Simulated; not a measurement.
# LiTi: one candidate of a structure search, part 3 of 4

Aim: relax a trial structure of LiTi and see where it ends.

DFT PBE, scalar-relativistic, plane waves, PAW. The steps go on from the part before.

## (6) Variant: mp_grid.grid [12, 12, 12], xc lda, n_extra_bands 2, ecutwfc left out

Input file input.yaml:

```yaml
crystal:
  lattice:
    - [0.0, 2.8862540702, 2.8862540702]
    - [2.8862540702, 0.0, 2.8862540702]
    - [2.8862540702, 2.8862540702, 0.0]
  atoms:
    - { symbol: Li, position: [0.25, 0.25, 0.25], spin: 0.2 }
    - { symbol: Ti, position: [0.0, 0.0, 0.0], spin: 1.62 }
kpoints:
  mp_grid: { grid: [12, 12, 12] }
hamiltonian:
  xc: lda
scf:
  occupations: { method: gaussian, width: 0.1 }
  n_extra_bands: 2
output:
  forces: true
  eigenvalues: true
  stress: true
magnetization:
  spin_polarized: true
```

On the command line:

```
$ dft run input.yaml --threads 1 --pin off --max-ram 2560MiB --backend cpu --events-out ev --progress --plain --runs-dir out
```

What it wrote:

```text
Warning: the band count 10 (scf.n_extra_bands) hosts the net moment |M| = 1.8200 μB (N_el = 15) but caps the reachable moment at 2·n_bands − N_el = 5.0000 μB, below the 13 bands that the automatic rule leaves for it — a moment growing past the seed, or the majority channel's smearing tail, pins there with fewer empty majority states than that count leaves; raise or omit scf.n_extra_bands unless the cap is intended
Warning: RAYON_NUM_THREADS=1 ignored (pool sized by the plan → 1); use --threads N
scf.n_extra_bands = 2 over 8 filled bands (N_el = 15.0): the run solves 10 bands
Engine: dft, aarch64-unknown-linux-gnu
Pseudopotentials: kind: paw
Pseudopotential: Li, paw, valence charge 3, recommended cutoff 420 eV (normal), Li.paw
Pseudopotential: Ti, paw, valence charge 12, recommended cutoff 420 eV (normal), Ti.paw
Functional definition: SPW92
  exchange = slater_x
  correlation = pw_c
Crystal: 2 atoms, lattice volume = 48.088 Å³
Basis set: ecut = 420 eV, 941 PW (Γ)
Bands: 10, of which v1, the nominal top of the filled ones, is band 8 counted from 1 (7 counted from 0)
Symmetry: 24 space group operations
Space group: F-43m (ITA 216), of the structure as read, at distance tolerance 3.6e-5 Å
Magnetic group: BNS 216.74 (UNI 1576), of the structure as read, at distance tolerance 3.6e-5 Å
k-points: 72 of 1728 (time reversal used)
Non-local potential: Li, projectors of the file, l = 0: 3, l = 1: 2, l = 2: 1
Non-local potential: Ti, projectors of the file, l = 0: 3, l = 1: 2, l = 2: 3, l = 3: 1
PAW form: soft (Blöchl's): semilocal exchange-correlation on the pseudo side does not see the compensation charge
PAW frozen core: Ti, regenerated for the run's functional, and the local potential with it (the file was generated under x = pbe(κ = 0.804, μ = 0.2195149727645171), c = pbe(β = 0.06672455060314922))
PAW one-centre angular grid: Li, 110 points (default); XC on 64 Gauss nodes
PAW one-centre angular grid: Ti, 590 points (default); XC on 64 Gauss nodes
Initial density: superposition of atomic densities (chi_scale 0.1, normalization cell)
Starting moments: Σ|m| = 1.82 μB on 2 of 2 sites
Initial wavefunctions: pseudopotential atomic-orbital guess
Functional: x = slater, c = lda
iter 1 solved again at ethr=2.80e-4 eV; its pass at ethr=3.10e-3 eV (dr2=4.20e-2 eV) is discarded
SCF iter   1: F=—  HF=-2647.755404 eV  |F-HF|=—  |Δ(HF+E_count)|=         —  Δρ=1.38e-2 (↑1.38e-2 ↓5.77e-3)  dr2=4.23e-2  dr2_m=2.96e-2  M=2.102 μB ∫|m|=2.102 μB  β_m=0.30  ethr=2.80e-4  ⟨swp⟩=1.0  Hψ=9509  notcnv=0
Mixer restart at iter 1: flushing history
preconditioner: auto → Kerker (q_TF=auto, 2.247 Å⁻¹)  [metal: Δε(μ)=0.008 eV  Ē_g=2.016 eV  σ=0.100 eV  W_gap=0.04  n_scr=14 (ndim 8)  ℏωp=12.0 eV  f_vac=0.000  D(μ)=2.25/eV (n_scr^D=14)]
spin=Collinear: Kerker preconditioning applied to the charge; magnetization (m = ρ↑ − ρ↓) channel mixes plain (no charge-response kernel on spin).
SCF iter   2: F=—  HF=-2647.849606 eV  |F-HF|=—  |Δ(HF+E_count)|=   9.42e-2  Δρ=1.17e-2 (↑1.17e-2 ↓5.36e-3)  dr2=2.82e-2  dr2_m=2.44e-2  M=2.209 μB ∫|m|=2.209 μB  β_m=0.65  ethr=2.80e-4  ⟨swp⟩=1.0  Hψ=1440  notcnv=0
SCF iter   3: F=—  HF=-2648.021747 eV  |F-HF|=—  |Δ(HF+E_count)|=   1.72e-1  Δρ=6.49e-3 (↑6.49e-3 ↓4.61e-3)  dr2=9.96e-3  dr2_m=1.18e-2  M=2.498 μB ∫|m|=2.498 μB  β_m=0.82  ethr=1.88e-4  ⟨swp⟩=2.4  Hψ=2338  notcnv=0
SCF iter   4: F=—  HF=-2648.038215 eV  |F-HF|=—  |Δ(HF+E_count)|=   1.65e-2  Δρ=9.20e-4 (↑8.81e-4 ↓9.20e-4)  dr2=2.04e-3  dr2_m=3.01e-5  M=2.647 μB ∫|m|=2.647 μB  β_m=0.79  ethr=6.64e-5  ⟨swp⟩=2.0  Hψ=1954  notcnv=0
SCF iter   5: F=—  HF=-2648.037845 eV  |F-HF|=—  |Δ(HF+E_count)|=   3.70e-4  Δρ=9.02e-4 (↑9.02e-4 ↓3.69e-4)  dr2=4.29e-4  dr2_m=1.40e-4  M=2.641 μB ∫|m|=2.641 μB  β_m=0.89  ethr=1.36e-5  ⟨swp⟩=2.8  Hψ=2709  notcnv=0
SCF iter   6: F=—  HF=-2648.037818 eV  |F-HF|=—  |Δ(HF+E_count)|=   2.70e-5  Δρ=3.81e-4 (↑3.81e-4 ↓1.97e-4)  dr2=9.52e-5  dr2_m=2.94e-5  M=2.638 μB ∫|m|=2.638 μB  β_m=0.88  ethr=2.86e-6  ⟨swp⟩=2.4  Hψ=2017  notcnv=0
SCF iter   7: F=—  HF=-2648.037811 eV  |F-HF|=—  |Δ(HF+E_count)|=   7.15e-6  Δρ=1.93e-4 (↑1.93e-4 ↓8.20e-5)  dr2=2.10e-5  dr2_m=6.94e-6  M=2.639 μB ∫|m|=2.639 μB  β_m=0.94  ethr=6.35e-7  ⟨swp⟩=1.5  Hψ=1663  notcnv=0
SCF iter   8: F=—  HF=-2648.037808 eV  |F-HF|=—  |Δ(HF+E_count)|=   3.28e-6  Δρ=5.30e-5 (↑5.30e-5 ↓2.22e-5)  dr2=1.25e-6  dr2_m=5.53e-7  M=2.640 μB ∫|m|=2.640 μB  β_m=0.97  ethr=1.40e-7  ⟨swp⟩=1.7  Hψ=1740  notcnv=0
SCF iter   9: F=—  HF=-2648.037808 eV  |F-HF|=—  |Δ(HF+E_count)|=   2.26e-7  Δρ=4.61e-6 (↑4.61e-6 ↓2.51e-6)  dr2=1.07e-8  dr2_m=4.64e-9  M=2.640 μB ∫|m|=2.640 μB  β_m=0.99  ethr=8.31e-9  ⟨swp⟩=1.7  Hψ=1745  notcnv=0
SCF iter  10: F=-2648.037808 eV  HF=-2648.037808 eV  |F-HF|=2.94e-10  |Δ(HF+E_count)|=  7.50e-11  Δρ=8.51e-7 (↑8.51e-7 ↓2.66e-7)  dr2=4.70e-10  dr2_m=8.17e-11  M=2.640 μB ∫|m|=2.640 μB  ethr=7.14e-11  ⟨swp⟩=1.5  Hψ=4490  notcnv=0
SCF 1 converged in 10 iterations: F = -2648.037808 eV  dr2 = 4.70e-10
the search or the solves at the SCF's close seem to have found levels that the self-consistency loop had missed (the run counts 1). By its estimate they hold under 1e-12 electrons; where the run keeps them, the occupations were computed again with them
SCF converged after 10 iterations
Magnetization: 2.6396 μB (8.8198 up, 6.1802 down)
Absolute magnetization: 2.6397 μB (∫|ρ↑−ρ↓|, with the PAW one-centre terms)
Spin contamination: 0.0050 ħ² per cell (⟨S²⟩ above its minimum at these occupations)
Per-site moments (μB) at R_I (Å): [(0.19302157089946223, 1.031072355459892), (1.5934128688067144, 1.031072355459892)]
Free energy (F): -2648.037808 eV
Harris-Foulkes:  -2648.037808 eV  (|F-HF|=2.94e-10)
Internal energy: -2648.026375 eV  (E = F + TS)
E sigma→0 (E₀):  -2648.032091 eV
Entropy (-TS):   -0.011433 eV (-5.716 meV/atom)
Fermi energy:    4.364162 eV
--- Per-component energies (eV) ---
  E_band       = -342.256182
  E_kinetic    = 291.646953
  E_local      = -1407.009885  (includes V_loc(G=0)·N_el)
  E_nonlocal   = -15.625601
  E_hartree    = 552.583362
  E_xc         = -103.281031
  E_vxc        = -130.327469  (∫ρ·V_xc dr)
  E_paw        = -1019.716829  (= ΣΔE_a)
  E_vpaw       = -186.107835  (= ΣTr[D̂ρ^β])
  E_aug_tail   = 0.000101  (compensation charges beyond the density's cutoff)
  E_ewald      = -946.949394
  E_core_change = 0.325950  (= ΣΔE_core)
  E_smearing   = -0.011433  (= −TS)
  E_closure    = 0.000000  (closes the sum)
  Σ components = -2648.037808   (vs F -2648.037808, Δ=0.00e0)
--- Forces (eV/Å), atoms counted from 1 ---
  atom   1  Li    -0.00000000    -0.00000000    -0.00000000
  atom   2  Ti     0.00000000    -0.00000000     0.00000000
  max |Σ_I F_I| component: 1.47e-16 eV/Å
--- Stress (GPa, compression-positive) ---
       -2.070207      -0.000000      -0.000000
       -0.000000      -2.070207       0.000000
       -0.000000       0.000000      -2.070207
  P = ⅓ Tr σ = -2.0702 GPa (-20.702 kbar)
--- Band table (eV; the first three rows and the last of 144) ---
  k-point 0 ↑: bands = ["-52.8680", "-41.2047", "-29.4509", "-29.4509", "-29.4509", "-0.1229", "3.6548", "3.6548", "3.6548", "4.6800"]
  k-point 1 ↑: bands = ["-52.8679", "-41.2048", "-29.4518", "-29.4511", "-29.4511", "-0.0352", "3.6460", "3.6826", "3.6826", "4.6669"]
  k-point 2 ↑: bands = ["-52.8676", "-41.2051", "-29.4544", "-29.4516", "-29.4516", "0.2246", "3.6193", "3.7512", "3.7512", "4.6451"]
  k-point 71 ↓: bands = ["-51.2799", "-41.0252", "-27.8856", "-27.8811", "-27.8808", "4.0086", "4.9549", "5.0537", "5.1339", "6.4460"]
```

It took 8 s on 1 thread of Arm Neoverse V2, shared host; peak memory 0.37 GiB.

```tsv
run	ending	energy change	pressure (GPa)	gap (eV)	abs. moment (μB)	force (eV/Å)	cycles	time
step 5	converged	-	0.0	0.00	2.62	0.00	-	2 min
variant	converged	not comparable	-2.1	0.00	2.64	0.00	10	8 s
```

Total energies don't compare across a change of functional; the pressure goes from 0.0 to -2.1 GPa. The k-point mesh changed too.

## (7) Relaxing again on a mesh for the new cell

Input file input.yaml:

```yaml
crystal:
  lattice:
    - [0.0, 2.8862540702, 2.8862540702]
    - [2.8862540702, 0.0, 2.8862540702]
    - [2.8862540702, 2.8862540702, 0.0]
  atoms:
    - { symbol: Li, position: [0.25, 0.25, 0.25], spin: 0.22 }
    - { symbol: Ti, position: [0.0, 0.0, 0.0], spin: 1.76 }
basis:
  ecutwfc: 420
kpoints:
  mp_grid: { grid: [16, 16, 16] }
hamiltonian:
  xc: pbe
scf:
  occupations: { method: gaussian, width: 0.1 }
output:
  forces: true
  stress: true
  eigenvalues: true
  populations: true
  write_density: true
  write_potential: true
  elf: true
  volumetric_format: npy
magnetization:
  spin_polarized: true
relax:
  adjacent_minimum: "off"
  f_tol: 0.01
  max_steps: 80
  cell: { stress_tol: 0.05 }
```

On the command line:

```
$ dft run input.yaml --threads 1 --pin off --max-ram 2560MiB --backend cpu --events-out ev --progress --plain --runs-dir out
```

What it wrote, shortened:

```text
Warning: RAYON_NUM_THREADS=1 ignored (pool sized by the plan → 1); use --threads N
[...]
Pseudopotentials: kind: paw
Pseudopotential: Li, paw, valence charge 3, recommended cutoff 420 eV (normal), Li.paw
Pseudopotential: Ti, paw, valence charge 12, recommended cutoff 420 eV (normal), Ti.paw
Functional definition: PBE
[...]
Crystal: 2 atoms, lattice volume = 48.088 Å³
[...]
  cell:  # Å, volume = 48.0877 Å³
    - [0.0, 2.8862540702, 2.8862540702]
    - [2.8862540702, 0.0, 2.8862540702]
    - [2.8862540702, 2.8862540702, 0.0]
  atoms:
    - { symbol: Li, position: [0.25, 0.25, 0.25] }
    - { symbol: Ti, position: [0.0, 0.0, 0.0] }
--- Löwdin populations: 2 sites ---
  site symbol       q [e]    m [muB]
     0     Li      2.8280     0.1030
     1     Ti     11.8705     2.3934
  spilling = 0.020097 (of n_electrons = 15.000000)
```

Run time: 34 s. Hardware: 1 thread of Arm Neoverse V2, shared host; peak memory 0.51 GiB.

Relaxation path:

| step | energy from step 1 (eV/cell) | largest force component (eV/Å) | pressure (GPa) | volume (Å³) |
| --- | --- | --- | --- | --- |
| 1 | 0.0000 | 0.0000 | -0.01 | 48.09 |
| 2 | 0.0000 | 0.0000 | -0.01 | 48.09 |

Step 1 is the start. Step 2 repeats the geometry before it on a plane-wave basis chosen anew for that cell, so its energy need not be comparable with the rows above.

Lengths and angles in the start's conventional setting:

|  | before | after | change |
| --- | --- | --- | --- |
| a (Å) | 5.773 | 5.773 | 0.0 % |
| b (Å) | 5.773 | 5.773 | 0.0 % |
| c (Å) | 5.773 | 5.773 | 0.0 % |
| volume (Å³/atom) | 24.04 | 24.04 | 0.0 % |
| shortest distance (Å) | 2.500 | 2.500 | 0.0 % |
| space group (0.01 Å) | F-43m | F-43m | same |

Forces and stress were held to the start's 24 operations: a distortion of lower symmetry was not tested.

By site:

```tsv
atom	moment in the atom's sphere (μB)	Löwdin electrons
Li1	0.20	2.83
Ti2	1.60	11.87
```

The Löwdin counts miss 0.30 of the 15 electrons, which the atomic orbitals do not span, so they are no charges.

Axes a, b and c in the maps are those of this run's conventional cell (a, b, c = 5.773, 5.773, 5.773 Å).

Density in a lattice plane of the grid's cell (edges 5.77 and 5.77 Å, at 0.000 of the third edge), which holds Ti.

Values in e/Å³, 12 rows by 12 columns:
```
 5.62  2.48  0.23  0.08  0.06  0.05  0.04  0.05  0.06  0.08  0.23  2.49
 0.32  0.23  0.12  0.08  0.06  0.06  0.05  0.06  0.06  0.08  0.12  0.23
 0.08  0.08  0.08  0.08  0.08  0.08  0.08  0.08  0.08  0.08  0.08  0.08
 0.05  0.06  0.06  0.08  0.12  0.23  0.32  0.23  0.12  0.08  0.06  0.06
 0.04  0.05  0.06  0.08  0.23  2.48  5.62  2.49  0.23  0.08  0.06  0.05
 0.04  0.04  0.05  0.08  0.32  5.62 10.34  5.62  0.32  0.08  0.05  0.04
 0.04  0.05  0.06  0.08  0.23  2.49  5.62  2.48  0.23  0.08  0.06  0.05
 0.05  0.06  0.06  0.08  0.12  0.23  0.32  0.23  0.12  0.08  0.06  0.06
 0.08  0.08  0.08  0.08  0.08  0.08  0.08  0.08  0.08  0.08  0.08  0.08
 0.32  0.23  0.12  0.08  0.06  0.06  0.05  0.06  0.06  0.08  0.12  0.23
 5.62  2.49  0.23  0.08  0.06  0.05  0.04  0.05  0.06  0.08  0.23  2.48
10.34  5.62  0.32  0.08  0.05  0.04  0.04  0.04  0.05  0.08  0.32  5.62
```
Columns run along the first of these edges and rows up along the second, over one cell in 12 and 12 even steps from the bottom left corner. Atoms in the plane (fractional): Ti at (0.00, 0.00), Ti at (0.50, 0.50).

ELF in the same plane.

Values, 12 rows by 12 columns:
```
0.50 0.60 0.13 0.22 0.44 0.42 0.39 0.42 0.44 0.22 0.13 0.60
0.11 0.13 0.23 0.47 0.53 0.44 0.36 0.44 0.53 0.47 0.23 0.13
0.11 0.22 0.47 0.56 0.47 0.22 0.12 0.22 0.47 0.56 0.47 0.22
0.36 0.44 0.53 0.47 0.23 0.13 0.11 0.13 0.23 0.47 0.53 0.44
0.39 0.42 0.44 0.22 0.13 0.60 0.50 0.60 0.13 0.22 0.44 0.42
0.37 0.39 0.36 0.11 0.11 0.50 0.00 0.50 0.11 0.12 0.36 0.39
0.39 0.42 0.44 0.22 0.13 0.60 0.50 0.60 0.13 0.22 0.44 0.42
0.36 0.44 0.53 0.47 0.23 0.13 0.11 0.13 0.23 0.47 0.53 0.44
0.12 0.22 0.47 0.56 0.47 0.22 0.11 0.22 0.47 0.56 0.47 0.22
0.11 0.13 0.23 0.47 0.53 0.44 0.36 0.44 0.53 0.47 0.23 0.13
0.50 0.60 0.13 0.22 0.44 0.42 0.39 0.42 0.44 0.22 0.13 0.60
0.00 0.50 0.11 0.12 0.36 0.39 0.37 0.39 0.36 0.11 0.11 0.50
```
Columns run along the first of these edges and rows up along the second, over one cell in 12 and 12 even steps from the bottom left corner. Atoms in the plane (fractional): Ti at (0.00, 0.00), Ti at (0.50, 0.50).

Both are smooth fields of the valence electrons: close to the nuclei they are not physical.

Spin density (up less down) in a lattice plane of the grid's cell (edges 5.77 and 5.77 Å, at 0.000 of the third edge), which holds Ti.

Ten even steps from '0' (0.00 e/Å³) to '9' (1.56 e/Å³):
```
653100000000000000000135
121100000000000000000112
000000000000000000000000
000000000000000000000000
000000000000000000000000
000000000000000000000000
000000000000000000000000
000000000112121100000000
000000000135653100000000
000000000037973000000000
000000000135653100000000
000000000112121100000000
000000000000000000000000
000000000000000000000000
000000000000000000000000
000000000000000000000000
000000000000000000000000
121100000000000000000112
653100000000000000000135
973000000000000000000037
```
Columns run along the first of these edges and rows up along the second, over one cell in 24 and 20 even steps from the bottom left corner. Atoms in the plane (fractional): Ti at (0.00, 0.00), Ti at (0.50, 0.50).

Outside the cores ELF peaks at 0.57 beside Li, off the lines to its neighbours, 1.4 Å from Li.

[end of part 3 of 4]
